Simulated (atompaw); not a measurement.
**A PAW (atompaw) potential for Zn, from input to tests**

Aim: build the potential from the settings below, then test how well it stands in for the atom: scattering, ghost states and the plane-wave cutoff that it needs.

Method: atompaw 4.2.0.5, LDA (PW92), scalar-relativistic.

**1. Starting point**

The settings as typed:

| Item | Value |
| --- | --- |
| element | zinc (Zn, Z = 30) |
| type | PAW |
| frozen core | [Ne] |
| valence charge | 20 |
| reference configuration | 3s2 3p6 3d10 4s2 4p0 |
| partial waves | 3s (bound): rc 1.05 bohr; 4s (bound): rc 1.55 bohr; 3p (bound): rc 0.95 bohr; 4p (bound, empty): rc 1.10 bohr; 3d (bound): rc 1.55 bohr; 3d channel at -0.45 Ry: rc 1.55 bohr |
| local potential | bessel scheme, radius 1.15 bohr |
| core correction | smooth core density matched at 0.80 bohr |
| augmentation charge | gaussian compensation charge, radius 1.25 bohr; PAW radius 1.55 bohr; waves and projectors: custom polynom2 7 10 vanderbiltortho |

The nodes and maxima of the atom's own shells, from an earlier all-electron run, set the scale for the radii.

All-electron outer shells of the reference configuration (LDA (PW92), scalar-relativistic, ld1.x):

| shell | level (eV) | outermost node (bohr) | outermost maximum (bohr) |
| --- | --- | --- | --- |
| 2s | -1156.17 | 0.07 | 0.19 |
| 2p | -1003.45 | – | 0.15 |
| 3s | -128.63 | 0.28 | 0.59 |
| 3p | -83.26 | 0.25 | 0.59 |
| 3d | -10.42 | – | 0.56 |
| 4s | -6.22 | 0.85 | 2.09 |
| 4p | -1.23 | 0.92 | 3.04 |

**2. Generating the potential**

Zn.input

```
Zn 30
LDA-PW scalarrelativistic loggrid 1500 logderivrange -11 5 401
4 4 3 0 0 0
4 1 0
0 0 0
c
c
v
v
c
v
v
v
2
1.55 1.25 1.15 0.80
n
n
y
-0.45
n
custom polynom2 7 10 vanderbiltortho gaussian
bessel
1.05
1.55
0.95
1.10
1.55
1.55
PWSCFOUT
UPFDX 0.0125d0 UPFXMIN -7.d0 UPFZMESH 30.d0
END
```

Run with:

```bash
atompaw < Zn.input > Zn.log
```

The output, the file Zn (summary file):

```text
 Completed calculations for Zn (AE)

 Exchange-correlation type: LDA, Perdew-Wang correlation

 Radial integration grid is logarithmic 
 r0 =   2.7940573E-04 h =   8.3821719E-03   n =      1500 rmax =   8.0000000E+01

 Scalar relativistic calculation

 AEatom converged in  43 iterations
   nz     =  30.00
   delta  =       9.813099104387E-17

 All Electron Orbital energies:         
  n  l      occupancy      energy
  1  0      2.0000000E+00 -6.9876692E+02
  2  0      2.0000000E+00 -8.4977106E+01
  3  0      2.0000000E+00 -9.4539161E+00
  4  0      2.0000000E+00 -4.5712731E-01
  2  1      6.0000000E+00 -7.3752392E+01
  3  1      6.0000000E+00 -6.1197489E+00
  4  1      0.0000000E+00 -9.0376044E-02
  3  2      1.0000000E+01 -7.6619567E-01

 Total energy
   Total                    :    -3586.64042593227623

 ---
 Completed calculations for Zn (SC)

 Exchange-correlation type: LDA, Perdew-Wang correlation

 Radial integration grid is logarithmic 
 r0 =   2.7940573E-04 h =   8.3821719E-03   n =      1500 rmax =   8.0000000E+01

 Scalar relativistic calculation

 SCatom converged in   1 iterations
   nz     =  30.00
   delta  =       7.640050934419E-17

 Valence Electron Orbital energies:         
  n  l      occupancy      energy
   3  0      2.0000000E+00 -9.4539161E+00
   4  0      2.0000000E+00 -4.5712731E-01
   3  1      6.0000000E+00 -6.1197489E+00
   4  1      0.0000000E+00 -9.0376044E-02
   3  2      1.0000000E+01 -7.6619567E-01

 Total energy
   Total                    :    -3586.64042592998339
   Valence                  :     -544.40803313956690

 PAW parameters: 
       lmax =            2
         rc =    1.5561732900924636     
        irc =         1030
   rc_shape =    1.2513833210384362     
    rc_vloc =    1.1507436142224188     
    rc_core =   0.80241414881878559     
   Vloc: truncated form - Vps(r)=A.sin(qr)/r for r<rc
   Projector type: improved polynomial pseudization + Vanderbilt ortho.
   Gaussian compensation charge shape with gausstol =   1.0000E-04

 Number of basis functions     6
 No.   n  nodes  l      Energy         Cp coeff         Occ
  1    3    2    0   -0.9453916E+01 -0.3568344E+00  0.2000000E+01
  2    4    3    0   -0.4571273E+00  0.6628583E+01  0.2000000E+01
  3    3    1    1   -0.6119749E+01 -0.2065870E+00  0.6000000E+01
  4    4    2    1   -0.9037604E-01  0.1079600E+03  0.0000000E+00
  5    3    0    2   -0.7661957E+00 -0.4194358E+03  0.1000000E+02
  6  999    1    2   -0.4500000E+00 -0.3207805E+02  0.0000000E+00

 Eigenvalues of overlap operator (in the basis of projectors):
    1        6.07431043E-01
    2        9.69850085E-01
    3        2.11012754E+00
    4        5.53103291E+01
    5        1.41718925E+04
    6        1.97011296E+07

 Orbital leakage outside PAW augmentation regions
   orb  is_core?  %out_of_sphere
   1 0    T          -0.00
   2 0    T           0.00
   3 0    F           0.57
   4 0    F          87.22
   2 1    T           0.00
   3 1    F           1.35
   4 1    F          96.81
   3 2    F          11.19

 Summary of PAW energies
   Total valence energy     :   -544.40855163349659
   Smooth energy            :    121.18583839864263
   One center               :   -665.59439003213924
   Smooth kinetic           :     49.33799121528275
   Vloc energy              :     17.94236635465684
   Smooth exch-corr         :    -11.05329528916596
   One-center xc            :   -126.47874717990632
```

Wall time 5.8 s (1 thread of Intel Xeon 6975P-C, shared host).

Partial waves on a coarse radial grid (AE all-electron, PS pseudo):

```
r (bohr)   3d AE   3d PS
   0.060  0.0377  0.0003
   0.119  0.1765  0.0020
   0.179  0.3743  0.0066
   0.238  0.5712  0.0150
   0.298  0.7424  0.0282
   0.358  0.8723  0.0464
   0.417  0.9591  0.0693
   0.477  1.0107  0.0976
   0.537  1.0324  0.1307
   0.596  1.0317  0.1676
   0.656  1.0149  0.2088
   0.715  0.9873  0.2522
   0.775  0.9521  0.2979
   0.835  0.9125  0.3435
   0.894  0.8712  0.3861
   0.954  0.8283  0.4253
   1.013  0.7863  0.4582
   1.073  0.7443  0.4851
   1.133  0.7036  0.5056
   1.192  0.6651  0.5201
   1.252  0.6276  0.5297
   1.312  0.5920  0.5338
   1.371  0.5587  0.5307
   1.431  0.5266  0.5179
   1.490  0.4969  0.4958
   1.550  0.4683  0.4683
```

**3. Scattering by logarithmic derivatives**

Taken from the files of the generation run. The phase is arctan(r·u′/u) with u = r·R, unwrapped, with energies in Ry. A pole is an energy at which the radial function vanishes at the test radius. The pseudo phase is shifted by a multiple of π to meet the all-electron one at the reference energy. Levels narrower than the energy grid can be missing from the poles. The last column is the largest difference on the grid between −1 and +1 Ry.

| channel | radius (bohr) | reference (Ry) | poles AE | poles PS | window around the reference with phases within 0.05 rad (Ry) | largest difference near zero (rad) |
| --- | --- | --- | --- | --- | --- | --- |
| s | 1.56 | -0.46 | -9.27 | -9.27 | the whole range | 0.004 |
| p | 1.56 | -0.09 | -5.83 | -5.83 | the whole range | 0.000 |
| d | 1.56 | -0.77 | -0.06 | -0.06 | below 3.7 | 0.001 |

Phases (rad) along the scan:

```
E (Ry)    s AE    s PS    p AE    p PS
-11.00   1.312   1.313   1.355   1.355
-10.52   1.278   1.279   1.347   1.347
-10.04   1.179   1.180   1.339   1.339
 -9.56  -0.828  -0.826   1.329   1.329
 -9.08  -1.653  -1.653   1.317   1.317
 -8.60  -1.728  -1.727   1.301   1.301
 -8.12  -1.760  -1.759   1.279   1.279
 -7.64  -1.780  -1.779   1.245   1.244
 -7.16  -1.797  -1.796   1.177   1.177
 -6.68  -1.812  -1.811   0.946   0.945
 -6.20  -1.827  -1.826  -1.091  -1.091
 -5.72  -1.843  -1.842  -1.614  -1.614
 -5.24  -1.859  -1.859  -1.713  -1.713
 -4.76  -1.878  -1.877  -1.760  -1.760
 -4.28  -1.898  -1.897  -1.791  -1.792
 -3.80  -1.922  -1.921  -1.817  -1.817
 -3.32  -1.949  -1.949  -1.841  -1.841
 -2.84  -1.982  -1.982  -1.865  -1.865
 -2.36  -2.022  -2.022  -1.891  -1.891
 -1.88  -2.073  -2.073  -1.919  -1.920
 -1.40  -2.138  -2.138  -1.952  -1.952
 -0.92  -2.224  -2.224  -1.991  -1.991
 -0.44  -2.343  -2.343  -2.039  -2.039
  0.04  -2.512  -2.512  -2.099  -2.099
  0.52  -2.753  -2.752  -2.179  -2.179
  1.00  -3.077  -3.074  -2.286  -2.286
  1.48  -3.442  -3.436  -2.436  -2.437
  1.96  -3.765  -3.757  -2.651  -2.655
  2.44  -4.006  -3.998  -2.950  -2.959
  2.92  -4.176  -4.167  -3.313  -3.328
  3.40  -4.295  -4.287  -3.660  -3.679
  3.88  -4.381  -4.374  -3.930  -3.950
  4.36  -4.447  -4.439  -4.121  -4.140
  4.84  -4.498  -4.490  -4.254  -4.273
```

**4. Plane-wave convergence, by spherical Bessel functions**

This step uses the generator's waves and projectors in a separate script. Basis: spherical Bessel functions vanishing at 20 bohr, q² up to the cutoff; potential fixed at the reference.

Even at 400 Ry an occupied level stays 180 mRy from its reference, so no cutoffs are read. The ghost test is not conclusive.

**5. Outcome**

| quantity | value |
| --- | --- |
| cutoffs | not determined |
| bound ghosts | not determined |
| largest phase difference near zero energy, channels read | 0.004 rad |
| lowest eigenvalue of the overlap (Bessel basis) | 0.633 (p) |
| share of valence orbitals outside the PAW sphere | 3s 1 %, 4s 87 %, 3p 1 %, 4p 97 %, 3d 11 % |
| UPF file | written |

Even at 400 Ry an occupied level stays 180 mRy from its reference, so no cutoffs are read. Ghosts could not be judged. Near zero energy the phases of the channels with partial waves agree within 0.004 rad. These are tests on the free atom; a crystal test is still owed.
